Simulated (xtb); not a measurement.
**GFN2-xTB run of C2H6Li2O2 ((LiOMe)2 ring)**

What is the electronic atomisation energy of C2H6Li2O2 ((LiOMe)2 ring) at GFN2-xTB? 

The calculation is run with xtb 6.7.1.

### 1 The molecule

The species is C2H6Li2O2 (12 atoms), meant as a singlet with charge 0. Geometry: a GFN2-xTB relaxation, a rough one for these elements and not checked as a minimum.

Bond lengths: Li1–O2 1.749 Å, O2–C3 1.394 Å, O2–Li4 1.757 Å, Li1–O5 1.756 Å, Li4–O5 1.748 Å, O5–C6 1.394 Å, C3–H7 1.098 Å, C3–H8 1.097 Å, C3–H9 1.099 Å, C6–H10 1.099 Å, C6–H11 1.098 Å, C6–H12 1.097 Å. Some angles: Li1–O2–C3 141.0°, Li1–O2–Li4 79.3°, C3–O2–Li4 139.7°, O2–Li1–O5 100.7°, O2–Li4–O5 100.7°, Li1–O5–Li4 79.4°, Li1–O5–C6 139.7°, Li4–O5–C6 141.0°, O2–C3–H7 111.4°, O2–C3–H8 111.6°.

### 2 Energy and forces at GFN2-xTB

in.coord reads:

```
$coord angs
     0.8594300    -0.4262500    -0.5734900  Li
    -0.1935300    -1.1972200     0.5904100  O
    -0.4003700    -2.4257800     1.2164800  C
    -0.8599900     0.4281800     0.5743000  Li
     0.1939600     1.1983300    -0.5882000  O
     0.4003900     2.4256200    -1.2165800  C
    -0.1283900    -2.3837000     2.2797700  H
     0.2002800    -3.2197200     0.7558800  H
    -1.4529700    -2.7351700     1.1563800  H
     0.1275800     2.3805900    -2.2801700  H
     1.4530600     2.7340100    -1.1577200  H
    -0.1994400     3.2211000    -0.7570600  H
$end
```

Command:

```sh
$ xtb --chrg 0 --uhf 0 --gfn2 --grad -- in.coord | tee in.out
```

What it wrote:

```text
* xtb version 6.7.1
[...]
          :  # basis functions                  30          :
[...]
          :  # electrons                        28          :
[...]
          :  Hamiltonian                  GFN2-xTB          :
[...]
          :  net charge                          0          :
          :  unpaired electrons                  0          :
[...]
   *** convergence criteria satisfied after 10 iterations ***
[...]
         ::                     SUMMARY                     ::
         :::::::::::::::::::::::::::::::::::::::::::::::::::::
         :: total energy             -16.104553314535 Eh    ::
         :: gradient norm              0.000659284180 Eh/a0 ::
         :: HOMO-LUMO gap              3.732172070278 eV    ::
         ::.................................................::
         :: SCC energy               -16.242826072513 Eh    ::
         :: -> isotropic ES            0.145306963297 Eh    ::
         :: -> anisotropic ES          0.008948413619 Eh    ::
         :: -> anisotropic XC         -0.000673670014 Eh    ::
         :: -> dispersion             -0.004887903040 Eh    ::
         :: repulsion energy           0.138272757978 Eh    ::
         :: add. restraining           0.000000000000 Eh    ::
         :: total charge               0.000000000000 e     ::
         :::::::::::::::::::::::::::::::::::::::::::::::::::::
[...]
        14        2.0000           -0.3412745              -9.2866 (HOMO)
        15                         -0.2041197              -5.5544 (LUMO)
[...]
          | TOTAL ENERGY              -16.104553314535 Eh   |
          | GRADIENT NORM               0.000659284180 Eh/α |
          | HOMO-LUMO GAP               3.732172070278 eV   |
           -------------------------------------------------
[...]
```

Standard error:

```text
normal termination of xtb
```

Wall time 0.034 s (1 thread of Intel Xeon 6975P-C (Granite Rapids), shared host).

### 3 The C atom: the energy at GFN2-xTB

coord reads:

```
$coord
      0.000000000000      0.000000000000      0.000000000000  c
$end
```

Run the same way, it converges to -1.79330 Eh (log not shown).

### 4 The H atom: the energy at GFN2-xTB

struc.tmol reads:

```
$coord
      0.000000000000      0.000000000000      0.000000000000  h
$end
```

Run the same way, it converges to -0.39348 Eh (log not shown).

### 5 The Li atom: the energy at GFN2-xTB

xtb.inp reads:

```
$chrg 0
$spin 1
$end
```

start.xyz reads:

```xyz
1
Li
Li     0.00000     0.00000     0.00000
```

Command:

```sh
$ xtb --input xtb.inp --scc -- start.xyz > start.out 2> xtb.err
```

What it wrote:

```text
* xtb version 6.7.1
[...]
          :  # basis functions                   4          :
[...]
          :  # electrons                         1          :
[...]
          :  Hamiltonian                  GFN2-xTB          :
[...]
          :  net charge                          0          :
          :  unpaired electrons                  1          :
[...]
   *** convergence criteria satisfied after 3 iterations ***
[...]
         ::                     SUMMARY                     ::
         :::::::::::::::::::::::::::::::::::::::::::::::::::::
         :: total energy              -0.180071686575 Eh    ::
         :: gradient norm              0.000000000000 Eh/a0 ::
         :: HOMO-LUMO gap              2.682211000000 eV    ::
         ::.................................................::
         :: SCC energy                -0.180071686575 Eh    ::
         :: -> isotropic ES            0.000000000000 Eh    ::
         :: -> anisotropic ES          0.000000000000 Eh    ::
         :: -> anisotropic XC          0.000000000000 Eh    ::
         :: -> dispersion              0.000000000000 Eh    ::
         :: repulsion energy           0.000000000000 Eh    ::
         :: add. restraining           0.000000000000 Eh    ::
         :: total charge               0.000000000000 e     ::
         :::::::::::::::::::::::::::::::::::::::::::::::::::::
[...]
         1        1.0000           -0.1800717              -4.9000 (HOMO)
         2                         -0.0815022              -2.2178 (LUMO)
[...]
          | TOTAL ENERGY               -0.180071686575 Eh   |
          | GRADIENT NORM               0.000000000000 Eh/α |
          | HOMO-LUMO GAP               2.682211000000 eV   |
           -------------------------------------------------
[...]
```

Standard error:

```text
normal termination of xtb
```

It took 0.021 s on 1 thread of Intel Xeon 6975P-C (Granite Rapids), shared host.

### 6 The O atom: a single-point energy at GFN2-xTB

geom.xyz reads:

```xyz
1
O
O      0.000000     0.000000     0.000000
```

Run the same way, it converges to -3.76761 Eh (log not shown).

### 7 What came out

At GFN2-xTB:

```
                                quantity          value
                  molecule: total energy   -16.10455 Eh
                 molecule: dipole moment         0.01 D
                   molecule: HOMO energy       -9.29 eV
                   molecule: LUMO energy       -5.55 eV
                 molecule: HOMO–LUMO gap        3.73 eV
             molecule: dispersion energy  -12.83 kJ/mol
      molecule: largest force on an atom     0.021 eV/Å
molecule: mean polarisability (D4 model)     77.4 bohr³
                    C atom: total energy    -1.79330 Eh
                   C atom: dipole moment         0.00 D
     C atom: HOMO energy (partly filled)      -12.88 eV
                     C atom: LUMO energy      -12.88 eV
  C atom: mean polarisability (D4 model)     12.3 bohr³
                    H atom: total energy    -0.39348 Eh
                   H atom: dipole moment         0.00 D
     H atom: HOMO energy (partly filled)      -10.71 eV
  H atom: mean polarisability (D4 model)      5.0 bohr³
                   Li atom: total energy    -0.18007 Eh
                  Li atom: dipole moment         0.00 D
    Li atom: HOMO energy (partly filled)       -4.90 eV
                    Li atom: LUMO energy       -2.22 eV
 Li atom: mean polarisability (D4 model)    148.8 bohr³
                    O atom: total energy    -3.76761 Eh
                   O atom: dipole moment         0.00 D
     O atom: HOMO energy (partly filled)      -15.50 eV
  O atom: mean polarisability (D4 model)      5.2 bohr³
           electronic atomisation energy      61.544 eV
```

**Reading.** The method runs without spin polarisation, so open shells lack the exchange term that lowers high spin: such energies come out too high. Taking the molecule apart into free atoms costs 61.54 eV (1419 kcal/mol), before zero-point energy and without spin-orbit coupling. Tight-binding and semi-empirical models aren't fitted to free atoms, so this value can be far from the true one.
